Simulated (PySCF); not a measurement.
# 2,2,2-trifluoroethyl methyl ether (C3H5F3O): core binding energies at several levels of theory

Aim: compute the core binding energies of 2,2,2-trifluoroethyl methyl ether (C3H5F3O) (`COCC(F)(F)F`) at several levels, and see how far they spread and what each costs.

Computed with PySCF 2.14.0, with density-fitted response routines of our own, on a single molecule in the gas phase. Atoms count from 0, in the outputs and in this text.

### Step 1. The molecule as given

12 atoms, charge 0, multiplicity 1; geometry from: GFN2-xTB. The atoms were then displaced at random by about 0.01 Å, so the start is not that level's minimum.

Bonds of the start (Å): C0–O1 1.44, O1–C2 1.40, C2–C3 1.51, C3–F4 1.37, C3–F5 1.33, C3–F6 1.34, C0–H7 1.08, C0–H8 1.08, C0–H9 1.11, C2–H10 1.11, C2–H11 1.07.

### Step 2. Optimising the geometry at PBE0-D3(BJ)/def2-SVP

What the job is given:

```
{"job": {"xc": "PBE0", "basis": "def2-SVP", "d3": "d3bj", "grid": 1, "shake": 0.01, "kind": "geom"}, "charge": 0, "multiplicity": 1}
C      1.677410    -0.276750    -0.110420
O      0.628270     0.113060    -1.022720
C     -0.508430     0.692890    -0.446570
C     -1.315360    -0.292210     0.359700
F     -2.579720     0.200250     0.558400
F     -0.848660    -0.555590     1.577390
F     -1.490330    -1.468080    -0.255720
H      2.523980    -0.524240    -0.735780
H      1.365700    -1.098130     0.525470
H      1.925730     0.588230     0.541220
H     -0.237660     1.519390     0.250260
H     -1.101240     1.072920    -1.250250
```

On the command line:

```console
OMP_NUM_THREADS=1 python probes_run.py task.json out
```

This one command runs all jobs of the session in turn.

The log of the run:

```text
step   0  E = -491.20351944  max force = 0.047367
step   1  E = -491.20839043  max force = 0.017597
step   2  E = -491.20898291  max force = 0.004351
step   3  E = -491.20911139  max force = 0.000968
step   4  E = -491.20912809  max force = 0.000450
step   5  E = -491.20914476  max force = 0.000752
step   6  E = -491.20917395  max force = 0.001409
step   7  E = -491.20920415  max force = 0.001936
step   8  E = -491.20914743  max force = 0.001491
step   9  E = -491.20921388  max force = 0.001465
step  10  E = -491.20920622  max force = 0.000368
step  11  E = -491.20920130  max force = 0.000601
step  12  E = -491.20920103  max force = 0.000643
step  13  E = -491.20920287  max force = 0.000405
step  14  E = -491.20920425  max force = 0.000272
step  15  E = -491.20920468  max force = 0.000315
optimisation converged
```

It took 2.5 min on 1 thread of Arm Neoverse N1, shared host; peak memory 0.53 GiB.

Relaxation path: (the energy doesn't fall at every step)

```
step  energy from step 0 (eV)  largest force component (eV/Å)
   0                   0.0000                          2.4357
   1                  -0.1325                          0.9049
   2                  -0.1487                          0.2237
   3                  -0.1522                          0.0498
   4                  -0.1526                          0.0231
   5                  -0.1531                          0.0387
   6                  -0.1539                          0.0725
   7                  -0.1547                          0.0996
   8                  -0.1531                          0.0767
   9                  -0.1550                          0.0753
  10                  -0.1547                          0.0189
  11                  -0.1546                          0.0309
  12                  -0.1546                          0.0331
  13                  -0.1547                          0.0208
  14                  -0.1547                          0.0140
  15                  -0.1547                          0.0162
```

Distances of close pairs at the start and the end, largest changes first:

```
  bond  before (Å)  after (Å)  change (Å)
 C0–O1       1.444      1.404      -0.040
 C3–F4       1.371      1.337      -0.034
C2–H11       1.069      1.101      +0.033
 C0–H8       1.085      1.103      +0.018
 C0–H7       1.081      1.098      +0.017
 O1–C2       1.400      1.384      -0.016
 C2–C3       1.507      1.518      +0.011
 C3–F5       1.330      1.339      +0.009
```

The next job starts from the end point, and lists it.

```
                         at the end point                value
  point group (found at 0.08 Å tolerance)                   C1
rotational constants (GHz, main isotopes)  4.654, 1.822, 1.759
                        dipole moment (D)                 2.08
```

### Step 3. X-ray photoelectron lines: SCAN, X2C

What the job is given:

```
{"job": {"kind": "xps"}, "charge": 0, "multiplicity": 1}
C      1.716548    -0.069372    -0.172751
O      0.572319    -0.014829    -0.983694
C     -0.547270     0.556834    -0.405509
C     -1.376341    -0.422265     0.405859
F     -2.458893     0.197645     0.887105
F     -0.697196    -0.915218     1.449373
F     -1.783870    -1.454386    -0.328405
H      2.546708    -0.406706    -0.807829
H      1.607579    -0.771760     0.670524
H      1.969190     0.928656     0.234087
H     -0.301509     1.409787     0.256178
H     -1.199863     0.927485    -1.211243
```

Level: delta-SCF UKS SCAN, pcX-2 on the ionised atom, pcseg-1 elsewhere, spin-free X2C.

The log of the run:

```text
ground state, core basis on atom 0 (C), 154 functions
  cycle   1  E = -492.06111112  |g| = 8.89e-01
  cycle   2  E = -491.78100247  |g| = 1.56e+00
  cycle   3  E = -492.19620559  |g| = 1.10e-01
  cycle   4  E = -492.19794016  |g| = 6.44e-02
  cycle   5  E = -492.19866879  |g| = 1.54e-02
  cycle   6  E = -492.19870457  |g| = 5.33e-03
  cycle   7  E = -492.19871171  |g| = 1.05e-03
  cycle   8  E = -492.19871166  |g| = 4.88e-04
  E(ground) = -492.19733635 Eh
hole in C 1s of atom 0
  cycle   1  E = -480.90015125  |g| = 1.50e+00
  cycle   2  E = -480.12366213  |g| = 1.90e+00
  cycle   3  E = -481.39512481  |g| = 3.61e-01
  cycle   4  E = -481.43342713  |g| = 1.70e-01
  cycle   5  E = -481.44363491  |g| = 6.17e-02
  cycle   6  E = -481.44497322  |g| = 1.83e-02
  cycle   7  E = -481.44510126  |g| = 6.62e-03
  cycle   8  E = -481.44512672  |g| = 3.36e-03
  cycle   9  E = -481.44513327  |g| = 2.07e-03
  cycle  10  E = -481.44513505  |g| = 9.48e-04
  cycle  11  E = -481.44513565  |g| = 2.76e-04
  E(ion) = -481.44319205 Eh   <S^2> = 0.7726   hole on atom = 1.000   binding energy = 292.635 eV
ground state, core basis on atom 1 (O), 154 functions
  cycle   1  E = -492.22718890  |g| = 9.38e-02
  cycle   2  E = -492.22701955  |g| = 3.97e-02
  cycle   3  E = -492.22688526  |g| = 4.94e-02
  cycle   4  E = -492.22731500  |g| = 4.98e-03
  cycle   5  E = -492.22732158  |g| = 6.74e-04
  cycle   6  E = -492.22732312  |g| = 2.29e-04
  E(ground) = -492.22483023 Eh
hole in O 1s of atom 1
  cycle   1  E = -471.59737036  |g| = 2.22e+00
  cycle   2  E = -471.02179273  |g| = 2.28e+00
  cycle   3  E = -472.33925857  |g| = 4.83e-01
  cycle   4  E = -472.38200988  |g| = 2.96e-01
  cycle   5  E = -472.40831471  |g| = 7.88e-02
  cycle   6  E = -472.41023772  |g| = 1.53e-02
  cycle   7  E = -472.41031091  |g| = 6.52e-03
  cycle   8  E = -472.41032325  |g| = 2.56e-03
  cycle   9  E = -472.41032563  |g| = 7.78e-04
  cycle  10  E = -472.41032466  |g| = 2.53e-04
  E(ion) = -472.40841124 Eh   <S^2> = 0.7615   hole on atom = 1.000   binding energy = 539.232 eV
ground state, core basis on atom 2 (C), 154 functions
  cycle   1  E = -492.20073898  |g| = 7.38e-02
  cycle   2  E = -492.19979150  |g| = 8.70e-02
  cycle   3  E = -492.20103831  |g| = 2.56e-02
  cycle   4  E = -492.20115589  |g| = 3.55e-03
  cycle   5  E = -492.20115845  |g| = 9.64e-04
  cycle   6  E = -492.20115967  |g| = 1.86e-04
  E(ground) = -492.20000467 Eh
hole in C 1s of atom 2
  cycle   1  E = -480.87474082  |g| = 1.51e+00
  cycle   2  E = -479.86397131  |g| = 2.08e+00
  cycle   3  E = -481.35494946  |g| = 4.32e-01
  cycle   4  E = -481.39982124  |g| = 2.63e-01
  cycle   5  E = -481.42195677  |g| = 5.97e-02
  cycle   6  E = -481.42306899  |g| = 2.07e-02
  cycle   7  E = -481.42323463  |g| = 8.50e-03
  cycle   8  E = -481.42326468  |g| = 4.53e-03
  cycle   9  E = -481.42327502  |g| = 1.88e-03
  cycle  10  E = -481.42327846  |g| = 9.00e-04
  cycle  11  E = -481.42327902  |g| = 3.59e-04
  E(ion) = -481.42279320 Eh   <S^2> = 0.7724   hole on atom = 1.000   binding energy = 293.263 eV
ground state, core basis on atom 3 (C), 154 functions
  cycle   1  E = -492.21063820  |g| = 6.28e-02
  cycle   2  E = -492.21053790  |g| = 3.75e-02
  cycle   3  E = -492.21062736  |g| = 3.11e-02
  cycle   4  E = -492.21079105  |g| = 3.41e-03
  cycle   5  E = -492.21079280  |g| = 8.76e-04
  cycle   6  E = -492.21079336  |g| = 3.03e-04
  E(ground) = -492.20895570 Eh
hole in C 1s of atom 3
  cycle   1  E = -480.71808907  |g| = 1.50e+00
  cycle   2  E = -473.45218676  |g| = 3.65e+00
  cycle   3  E = -480.87541821  |g| = 9.29e-01
  cycle   4  E = -481.14389558  |g| = 5.43e-01
  cycle   5  E = -481.23938000  |g| = 1.50e-01
  cycle   6  E = -481.24454327  |g| = 8.26e-02
  cycle   7  E = -481.24696224  |g| = 2.53e-02
  cycle   8  E = -481.24715418  |g| = 8.27e-03
  cycle   9  E = -481.24718560  |g| = 1.84e-03
  cycle  10  E = -481.24718759  |g| = 1.07e-03
  cycle  11  E = -481.24718895  |g| = 4.78e-04
  E(ion) = -481.24856728 Eh   <S^2> = 0.7708   hole on atom = 1.000   binding energy = 298.247 eV
ground state, core basis on atom 4 (F), 154 functions
  cycle   1  E = -492.24194701  |g| = 1.19e-01
  cycle   2  E = -492.24152287  |g| = 6.88e-02
  cycle   3  E = -492.24157073  |g| = 6.66e-02
  cycle   4  E = -492.24216585  |g| = 3.28e-03
  cycle   5  E = -492.24216905  |g| = 1.06e-03
  cycle   6  E = -492.24217034  |g| = 2.26e-04
  E(ground) = -492.24301961 Eh
hole in F 1s of atom 4
  cycle   1  E = -465.84733653  |g| = 2.58e+00
  cycle   2  E = -464.44139196  |g| = 2.64e+00
  cycle   3  E = -466.15168475  |g| = 1.17e+00
  cycle   4  E = -466.67717975  |g| = 3.91e-01
  cycle   5  E = -466.71765810  |g| = 1.61e-01
  cycle   6  E = -466.72623536  |g| = 4.26e-02
  cycle   7  E = -466.72694443  |g| = 1.07e-02
  cycle   8  E = -466.72697626  |g| = 5.55e-03
  cycle   9  E = -466.72698556  |g| = 1.54e-03
  cycle  10  E = -466.72698713  |g| = 5.21e-04
  cycle  11  E = -466.72698669  |g| = 2.68e-04
  E(ion) = -466.73545587 Eh   <S^2> = 0.7577   hole on atom = 1.000   binding energy = 694.096 eV
```

Wall time 61 s (1 thread of Arm Neoverse N1, shared host); peak memory 0.53 GiB.

The holes in one table. −ε is the ground-state orbital energy:

```
     hole  stands for                environment  ΔSCF (eV)  −ε (eV)   ⟨S²⟩
C1s on C0          C0  methyl carbon bonded to O     292.64    275.1  0.773
O1s on O1          O1               ether oxygen     539.23    517.4  0.761
C1s on C2          C2        sp3 CH2 bonded to O     293.26    275.9  0.772
C1s on C3          C3                 CF3 carbon     298.25    280.4  0.771
F1s on F4  F4, F5, F6    fluorine of a CF3 group     694.10    667.8  0.758
```

Each hole run stands for the others of its class of like atoms.

### Step 4. Core holes by ΔSCF: B3LYP, X2C

Settings changed since step 3:

```diff
@@ -1,2 +1,2 @@
-{"job": {"kind": "xps"}, "charge": 0, "multiplicity": 1}
+{"job": {"kind": "xps", "xc": "B3LYP"}, "charge": 0, "multiplicity": 1}
 C      1.716548    -0.069372    -0.172751
```

Method: delta-SCF UKS B3LYP, pcX-2 on the ionised atom, pcseg-1 elsewhere, spin-free X2C.

The log of the run:

```text
ground state, core basis on atom 0 (C), 154 functions
  cycle   1  E = -492.18839804  |g| = 9.40e-01
  cycle   2  E = -491.95551033  |g| = 1.52e+00
  cycle   3  E = -492.34368754  |g| = 7.93e-02
  cycle   4  E = -492.34436884  |g| = 5.32e-02
  cycle   5  E = -492.34486005  |g| = 1.05e-02
  cycle   6  E = -492.34487863  |g| = 3.30e-03
  cycle   7  E = -492.34488188  |g| = 2.98e-04
  E(ground) = -492.34488785 Eh
hole in C 1s of atom 0
  cycle   1  E = -481.04853075  |g| = 1.50e+00
  cycle   2  E = -480.49044231  |g| = 1.78e+00
  cycle   3  E = -481.55016573  |g| = 3.12e-01
  cycle   4  E = -481.57729666  |g| = 1.63e-01
  cycle   5  E = -481.58704685  |g| = 3.34e-02
  cycle   6  E = -481.58745363  |g| = 9.57e-03
  cycle   7  E = -481.58749401  |g| = 2.66e-03
  cycle   8  E = -481.58749910  |g| = 1.49e-03
  cycle   9  E = -481.58750086  |g| = 7.11e-04
  cycle  10  E = -481.58749982  |g| = 2.06e-04
  E(ion) = -481.58758480 Eh   <S^2> = 0.7612   hole on atom = 1.000   binding energy = 292.721 eV
ground state, core basis on atom 1 (O), 154 functions
  cycle   1  E = -492.37269861  |g| = 6.65e-02
  cycle   2  E = -492.37258936  |g| = 3.47e-02
  cycle   3  E = -492.37261135  |g| = 3.28e-02
  cycle   4  E = -492.37278818  |g| = 1.72e-03
  cycle   5  E = -492.37278902  |g| = 4.62e-04
  E(ground) = -492.37278889 Eh
hole in O 1s of atom 1
  cycle   1  E = -471.75705588  |g| = 2.24e+00
  cycle   2  E = -471.34216742  |g| = 2.21e+00
  cycle   3  E = -472.52771572  |g| = 3.55e-01
  cycle   4  E = -472.55758849  |g| = 1.45e-01
  cycle   5  E = -472.56356156  |g| = 4.80e-02
  cycle   6  E = -472.56426455  |g| = 6.82e-03
  cycle   7  E = -472.56428150  |g| = 1.76e-03
  cycle   8  E = -472.56428306  |g| = 6.20e-04
  cycle   9  E = -472.56428398  |g| = 3.57e-04
  E(ion) = -472.56425881 Eh   <S^2> = 0.7570   hole on atom = 1.000   binding energy = 539.018 eV
ground state, core basis on atom 2 (C), 154 functions
  cycle   1  E = -492.34663213  |g| = 5.76e-02
  cycle   2  E = -492.34619797  |g| = 6.47e-02
  cycle   3  E = -492.34690452  |g| = 1.50e-02
  cycle   4  E = -492.34694061  |g| = 3.98e-03
  cycle   5  E = -492.34694519  |g| = 3.62e-04
  E(ground) = -492.34682756 Eh
hole in C 1s of atom 2
  cycle   1  E = -481.02449089  |g| = 1.51e+00
  cycle   2  E = -480.31329903  |g| = 1.92e+00
  cycle   3  E = -481.52067245  |g| = 3.55e-01
  cycle   4  E = -481.55325094  |g| = 2.00e-01
  cycle   5  E = -481.56650952  |g| = 3.69e-02
  cycle   6  E = -481.56699611  |g| = 1.14e-02
  cycle   7  E = -481.56705006  |g| = 3.14e-03
  cycle   8  E = -481.56705447  |g| = 1.59e-03
  cycle   9  E = -481.56705548  |g| = 6.74e-04
  cycle  10  E = -481.56705733  |g| = 2.18e-04
  E(ion) = -481.56692714 Eh   <S^2> = 0.7609   hole on atom = 1.000   binding energy = 293.336 eV
ground state, core basis on atom 3 (C), 154 functions
  cycle   1  E = -492.35550448  |g| = 5.46e-02
  cycle   2  E = -492.35535655  |g| = 4.88e-02
  cycle   3  E = -492.35572736  |g| = 1.50e-02
  cycle   4  E = -492.35575992  |g| = 3.93e-03
  cycle   5  E = -492.35576303  |g| = 3.93e-04
  E(ground) = -492.35574883 Eh
hole in C 1s of atom 3
  cycle   1  E = -480.86571851  |g| = 1.51e+00
  cycle   2  E = -474.62566130  |g| = 3.64e+00
  cycle   3  E = -481.12104672  |g| = 7.98e-01
  cycle   4  E = -481.31540431  |g| = 4.68e-01
  cycle   5  E = -481.38719746  |g| = 1.06e-01
  cycle   6  E = -481.39043569  |g| = 4.64e-02
  cycle   7  E = -481.39125300  |g| = 1.17e-02
  cycle   8  E = -481.39129175  |g| = 4.83e-03
  cycle   9  E = -481.39130233  |g| = 1.25e-03
  cycle  10  E = -481.39130287  |g| = 7.46e-04
  cycle  11  E = -481.39130347  |g| = 2.64e-04
  E(ion) = -481.39129019 Eh   <S^2> = 0.7615   hole on atom = 1.000   binding energy = 298.358 eV
ground state, core basis on atom 4 (F), 154 functions
  cycle   1  E = -492.39371545  |g| = 8.54e-02
  cycle   2  E = -492.39345933  |g| = 5.79e-02
  cycle   3  E = -492.39373241  |g| = 3.72e-02
  cycle   4  E = -492.39391948  |g| = 1.76e-03
  cycle   5  E = -492.39391884  |g| = 8.09e-04
  cycle   6  E = -492.39391758  |g| = 7.64e-05
  E(ground) = -492.39374078 Eh
hole in F 1s of atom 4
  cycle   1  E = -466.01000641  |g| = 2.60e+00
  cycle   2  E = -465.43601212  |g| = 2.41e+00
  cycle   3  E = -466.65298397  |g| = 7.90e-01
  cycle   4  E = -466.83619533  |g| = 4.19e-01
  cycle   5  E = -466.89489045  |g| = 7.98e-02
  cycle   6  E = -466.89686899  |g| = 2.76e-02
  cycle   7  E = -466.89717640  |g| = 5.93e-03
  cycle   8  E = -466.89718614  |g| = 2.34e-03
  cycle   9  E = -466.89718840  |g| = 5.73e-04
  cycle  10  E = -466.89718856  |g| = 1.73e-04
  E(ion) = -466.89704086 Eh   <S^2> = 0.7550   hole on atom = 1.000   binding energy = 693.801 eV
```

Run time: 78 s. Hardware: 1 thread of Arm Neoverse N1, shared host; peak memory 0.63 GiB.

Binding energies by hole, beside the orbital energy of the ground state; the difference holds orbital relaxation and, for a density functional, its self-interaction error:

```
     hole  stands for                environment  ΔSCF (eV)  −ε (eV)   ⟨S²⟩
C1s on C0          C0  methyl carbon bonded to O     292.72    278.5  0.761
O1s on O1          O1               ether oxygen     539.02    521.6  0.757
C1s on C2          C2        sp3 CH2 bonded to O     293.34    279.2  0.761
C1s on C3          C3                 CF3 carbon     298.36    283.8  0.762
F1s on F4  F4, F5, F6    fluorine of a CF3 group     693.80    673.2  0.755
```

Each hole run stands for the others of its class of like atoms.

### Step 5. Core-electron binding energies: PBE0, X2C

Settings changed since step 4:

```diff
@@ -1,2 +1,2 @@
-{"job": {"kind": "xps", "xc": "B3LYP"}, "charge": 0, "multiplicity": 1}
+{"job": {"kind": "xps", "xc": "PBE0"}, "charge": 0, "multiplicity": 1}
 C      1.716548    -0.069372    -0.172751
```

Method: delta-SCF UKS PBE0, pcX-2 on the ionised atom, pcseg-1 elsewhere, spin-free X2C.

The log of the run:

```text
ground state, core basis on atom 0 (C), 154 functions
  cycle   1  E = -491.69475142  |g| = 8.86e-01
  cycle   2  E = -491.53687272  |g| = 1.33e+00
  cycle   3  E = -491.83516758  |g| = 6.57e-02
  cycle   4  E = -491.83566761  |g| = 4.03e-02
  cycle   5  E = -491.83595299  |g| = 9.08e-03
  cycle   6  E = -491.83596448  |g| = 2.48e-03
  cycle   7  E = -491.83596588  |g| = 3.04e-04
  E(ground) = -491.83593141 Eh
hole in C 1s of atom 0
  cycle   1  E = -480.56272738  |g| = 1.50e+00
  cycle   2  E = -480.16241292  |g| = 1.64e+00
  cycle   3  E = -481.06632389  |g| = 2.99e-01
  cycle   4  E = -481.09245656  |g| = 1.45e-01
  cycle   5  E = -481.10028345  |g| = 2.78e-02
  cycle   6  E = -481.10057891  |g| = 7.98e-03
  cycle   7  E = -481.10060962  |g| = 2.66e-03
  cycle   8  E = -481.10061560  |g| = 1.49e-03
  cycle   9  E = -481.10061750  |g| = 7.10e-04
  cycle  10  E = -481.10061814  |g| = 1.87e-04
  E(ion) = -481.10064970 Eh   <S^2> = 0.7648   hole on atom = 1.000   binding energy = 292.122 eV
ground state, core basis on atom 1 (O), 154 functions
  cycle   1  E = -491.86482661  |g| = 9.03e-02
  cycle   2  E = -491.86474447  |g| = 3.30e-02
  cycle   3  E = -491.86470383  |g| = 3.69e-02
  cycle   4  E = -491.86492806  |g| = 1.98e-03
  cycle   5  E = -491.86492831  |g| = 4.12e-04
  E(ground) = -491.86488078 Eh
hole in O 1s of atom 1
  cycle   1  E = -471.26307720  |g| = 2.23e+00
  cycle   2  E = -470.97312062  |g| = 2.10e+00
  cycle   3  E = -472.04070570  |g| = 3.31e-01
  cycle   4  E = -472.06816315  |g| = 1.16e-01
  cycle   5  E = -472.07202103  |g| = 4.10e-02
  cycle   6  E = -472.07253912  |g| = 5.62e-03
  cycle   7  E = -472.07255172  |g| = 1.65e-03
  cycle   8  E = -472.07255347  |g| = 5.50e-04
  cycle   9  E = -472.07255358  |g| = 2.89e-04
  E(ion) = -472.07246592 Eh   <S^2> = 0.7584   hole on atom = 1.000   binding energy = 538.579 eV
ground state, core basis on atom 2 (C), 154 functions
  cycle   1  E = -491.83841121  |g| = 7.49e-02
  cycle   2  E = -491.83790628  |g| = 7.23e-02
  cycle   3  E = -491.83875372  |g| = 2.15e-02
  cycle   4  E = -491.83883581  |g| = 3.11e-03
  cycle   5  E = -491.83883865  |g| = 3.46e-04
  E(ground) = -491.83870935 Eh
hole in C 1s of atom 2
  cycle   1  E = -480.53871653  |g| = 1.51e+00
  cycle   2  E = -480.00577875  |g| = 1.77e+00
  cycle   3  E = -481.03721841  |g| = 3.40e-01
  cycle   4  E = -481.06929258  |g| = 1.73e-01
  cycle   5  E = -481.07935656  |g| = 3.17e-02
  cycle   6  E = -481.07972937  |g| = 9.27e-03
  cycle   7  E = -481.07976783  |g| = 2.93e-03
  cycle   8  E = -481.07977277  |g| = 1.62e-03
  cycle   9  E = -481.07977538  |g| = 6.77e-04
  cycle  10  E = -481.07977540  |g| = 2.03e-04
  E(ion) = -481.07964827 Eh   <S^2> = 0.7644   hole on atom = 1.000   binding energy = 292.769 eV
ground state, core basis on atom 3 (C), 154 functions
  cycle   1  E = -491.84835727  |g| = 6.79e-02
  cycle   2  E = -491.84828390  |g| = 4.33e-02
  cycle   3  E = -491.84853523  |g| = 2.14e-02
  cycle   4  E = -491.84860912  |g| = 3.78e-03
  cycle   5  E = -491.84861030  |g| = 3.61e-04
  E(ground) = -491.84852344 Eh
hole in C 1s of atom 3
  cycle   1  E = -480.38191356  |g| = 1.51e+00
  cycle   2  E = -476.19952254  |g| = 3.23e+00
  cycle   3  E = -480.70720313  |g| = 6.77e-01
  cycle   4  E = -480.84506863  |g| = 4.11e-01
  cycle   5  E = -480.90186885  |g| = 9.19e-02
  cycle   6  E = -480.90449951  |g| = 3.61e-02
  cycle   7  E = -480.90499300  |g| = 9.45e-03
  cycle   8  E = -480.90502414  |g| = 4.39e-03
  cycle   9  E = -480.90503372  |g| = 1.53e-03
  cycle  10  E = -480.90503654  |g| = 8.37e-04
  cycle  11  E = -480.90503691  |g| = 2.77e-04
  E(ion) = -480.90496331 Eh   <S^2> = 0.7657   hole on atom = 1.000   binding energy = 297.789 eV
ground state, core basis on atom 4 (F), 154 functions
  cycle   1  E = -491.88546948  |g| = 1.12e-01
  cycle   2  E = -491.88528334  |g| = 5.33e-02
  cycle   3  E = -491.88538741  |g| = 4.66e-02
  cycle   4  E = -491.88568594  |g| = 1.72e-03
  cycle   5  E = -491.88568674  |g| = 6.42e-04
  cycle   6  E = -491.88568607  |g| = 1.13e-04
  E(ground) = -491.88554007 Eh
hole in F 1s of atom 4
  cycle   1  E = -465.51992592  |g| = 2.59e+00
  cycle   2  E = -465.29974543  |g| = 2.19e+00
  cycle   3  E = -466.27250477  |g| = 6.10e-01
  cycle   4  E = -466.36048194  |g| = 3.74e-01
  cycle   5  E = -466.40923641  |g| = 4.84e-02
  cycle   6  E = -466.40994564  |g| = 1.93e-02
  cycle   7  E = -466.41009968  |g| = 3.94e-03
  cycle   8  E = -466.41010428  |g| = 1.65e-03
  cycle   9  E = -466.41010596  |g| = 3.31e-04
  E(ion) = -466.40997489 Eh   <S^2> = 0.7556   hole on atom = 1.000   binding energy = 693.225 eV
```

It took 74 s on 1 thread of Arm Neoverse N1, shared host; peak memory 0.59 GiB.

The holes in one table. −ε is the ground-state orbital energy:

```
     hole  stands for                environment  ΔSCF (eV)  −ε (eV)   ⟨S²⟩
C1s on C0          C0  methyl carbon bonded to O     292.12    279.8  0.765
O1s on O1          O1               ether oxygen     538.58    523.8  0.758
C1s on C2          C2        sp3 CH2 bonded to O     292.77    280.5  0.764
C1s on C3          C3                 CF3 carbon     297.79    285.1  0.766
F1s on F4  F4, F5, F6    fluorine of a CF3 group     693.23    675.7  0.756
```

Each hole run stands for the others of its class of like atoms.

(Continued in part 2 of 3.)
